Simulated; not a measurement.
# UMP2/6-311+G(d,p) run of CH2NOSi (SMILES O=C=N[SiH2])

What is the vertical doublet–quartet gap of CH2NOSi at UMP2/6-311+G**? 

The calculation is run with an electronic-structure code.

93 further runs of the same task are left out: 93 set aside as unsound or not needed.

## 1. The molecule

CH2NOSi: 6 atoms, total charge 0, spin state doublet. SMILES: `O=C=N[SiH2]`. The coordinates come from a PBE0-D4/def2-TZVP relaxation.

Bond lengths: O1–C2 1.164 Å, C2–N3 1.195 Å, N3–Si4 1.706 Å, Si4–H5 1.486 Å, Si4–H6 1.486 Å. Angles: O1–C2–N3 178.3°, C2–N3–Si4 162.2°, N3–Si4–H5 108.6°, N3–Si4–H6 108.6°, H5–Si4–H6 111.4°.

## 2. The energy at UMP2/6-311+G(d,p)

molecule.yaml reads:

```yaml
crystal:
  periodic: [false, false, false]
  atoms:
    - {symbol: O, position_ang: [1.089700, -2.025700, 1.610400]}
    - {symbol: C, position_ang: [0.648500, -1.177800, 0.945400]}
    - {symbol: N, position_ang: [0.216300, -0.284900, 0.279200]}
    - {symbol: Si, position_ang: [-0.683300, 0.591600, -0.875300]}
    - {symbol: H, position_ang: [0.261300, 1.214200, -1.839100]}
    - {symbol: H, position_ang: [-1.490500, 1.618700, -0.166800]}
basis:
  gaussian:
    orbitals: 6-311+G_st__st_-spherical.json
accuracy: high
correlation:
  method: mp2
  frozen_orbitals: {C: 1, H: 0, "N": 1, O: 1, Si: 5}
magnetization:
  spin_polarized: true
  initial_magnetization: 1
```

The basis set 6-311+G** is read from a file made from the Basis Set Exchange's data (not shown).

The run is started by

```console
dft run molecule.yaml --threads 1 --pin off --max-ram 3480MiB --events-out events.jsonl --progress --plain --runs-dir runs
```

What it wrote:

```text
Warning: RAYON_NUM_THREADS=1 ignored (pool sized by the plan → 1); use --threads N
Functional definition: HF
  name "HF"
  exchange = exact_x
  correlation = 0
1828 factors; integrals over basis functions are off by at most 6.0e-9 eV
mean field evaluation 1: about -12441.5085 eV, gradient 2.6e1 eV
mean field evaluation 2: about -12441.5144 eV, gradient 2.6e1 eV
mean field evaluation 4: about -12444.5815 eV, gradient 2.7e0 eV
mean field evaluation 8: about -12444.6604 eV, gradient 2.0e-1 eV
mean field -12444.66104247 eV, -457.3328580166 hartree, gradient 2.6e-8 eV, S^2 0.754505; 0 other end points of the search recorded, 0 dependent functions left out
8 core orbitals not correlated: weight in the atoms' cores, before any rotation towards them, 1.000 or more for the frozen orbitals, at most 0.000 for the correlated occupied ones
reference -12444.66104247 eV, -457.3328580166 hartree; 11, 10 occupied and 89, 90 virtual orbitals, 1828 factors
second order -15.50732923 eV of doubles, -0.00000000 eV of singles
Total energy: -12460.16837170 eV, -457.9027418545 hartree
```

It took 5.7 s on 1 thread of Arm Neoverse V1, shared host; peak memory 0.32 GiB.

## 3. The quartet at the same level

in.yaml reads:

```yaml
crystal:
  periodic: [false, false, false]
  atoms:
    - {symbol: O, position_ang: [1.089700, -2.025700, 1.610400]}
    - {symbol: C, position_ang: [0.648500, -1.177800, 0.945400]}
    - {symbol: N, position_ang: [0.216300, -0.284900, 0.279200]}
    - {symbol: Si, position_ang: [-0.683300, 0.591600, -0.875300]}
    - {symbol: H, position_ang: [0.261300, 1.214200, -1.839100]}
    - {symbol: H, position_ang: [-1.490500, 1.618700, -0.166800]}
basis:
  gaussian: {orbitals: 6-311+G_st__st_-spherical.json}
correlation: {method: mp2, frozen_orbitals: {C: 1, H: 0, "N": 1, O: 1, Si: 5}}
accuracy: high
magnetization: {spin_polarized: true, initial_magnetization: 3}
```

The basis set 6-311+G** is read from a file made from the Basis Set Exchange's data (not shown).

The run is started by

```console
dft run in.yaml --threads 1 --pin off --max-ram 3480MiB --events-out events.jsonl --progress --plain --runs-dir runs
```

What it wrote:

```text
Warning: RAYON_NUM_THREADS=1 ignored (pool sized by the plan → 1); use --threads N
Functional definition: HF
  name "HF"
  exchange = exact_x
  correlation = 0
1828 factors; integrals over basis functions are off by at most 6.0e-9 eV
mean field evaluation 1: about -12432.5391 eV, gradient 2.5e1 eV
mean field evaluation 2: about -12432.5462 eV, gradient 2.5e1 eV
mean field evaluation 4: about -12436.6918 eV, gradient 4.3e0 eV
mean field evaluation 8: about -12437.6850 eV, gradient 1.0e0 eV
mean field evaluation 16: about -12437.8351 eV, gradient 2.4e-3 eV
mean field evaluation 32: about -12437.8270 eV, gradient 1.4e-1 eV
mean field evaluation 64: about -12438.0867 eV, gradient 5.9e-1 eV
mean field evaluation 96: about -12436.3953 eV, gradient 9.7e0 eV
mean field evaluation 128: about -12438.0940 eV, gradient 1.1e-1 eV
mean field evaluation 160: about -12438.0660 eV, gradient 1.7e0 eV
mean field evaluation 192: about -12438.0593 eV, gradient 4.3e-1 eV
mean field evaluation 224: about -12437.7935 eV, gradient 5.1e-1 eV
mean field evaluation 256: about -12437.8351 eV, gradient 6.2e-5 eV
mean field -12438.09947497 eV, -457.0917248585 hartree, gradient 2.8e-8 eV, S^2 3.777328; 20 other end points of the search recorded, 0 dependent functions left out
8 core orbitals not correlated: weight in the atoms' cores, before any rotation towards them, 1.000 or more for the frozen orbitals, at most 0.000 for the correlated occupied ones
reference -12438.09947497 eV, -457.0917248585 hartree; 12, 9 occupied and 88, 91 virtual orbitals, 1828 factors
second order -14.29999556 eV of doubles, -0.00000000 eV of singles
Total energy: -12452.39947052 eV, -457.6172400022 hartree
```

Run time: 43 s. Hardware: 1 thread of Arm Neoverse V1, shared host; peak memory 0.34 GiB.

## 4. Outcome

At UMP2/6-311+G**, 8 core orbitals frozen:

| quantity | value |
| --- | --- |
| doublet: total energy | -457.90274 Eh |
| doublet: correlation energy (8 core orbitals frozen) | -569.9 mEh |
| doublet: ⟨S²⟩ of the reference determinant | 0.755 |
| quartet: total energy | -457.61724 Eh |
| quartet: correlation energy (8 core orbitals frozen) | -525.5 mEh |
| quartet: ⟨S²⟩ of the reference determinant | 3.777 |
| vertical energy of the quartet above the doublet | 7.769 eV |

In words: At this shape the quartet lies 7.77 eV (750 kJ/mol) above the doublet.
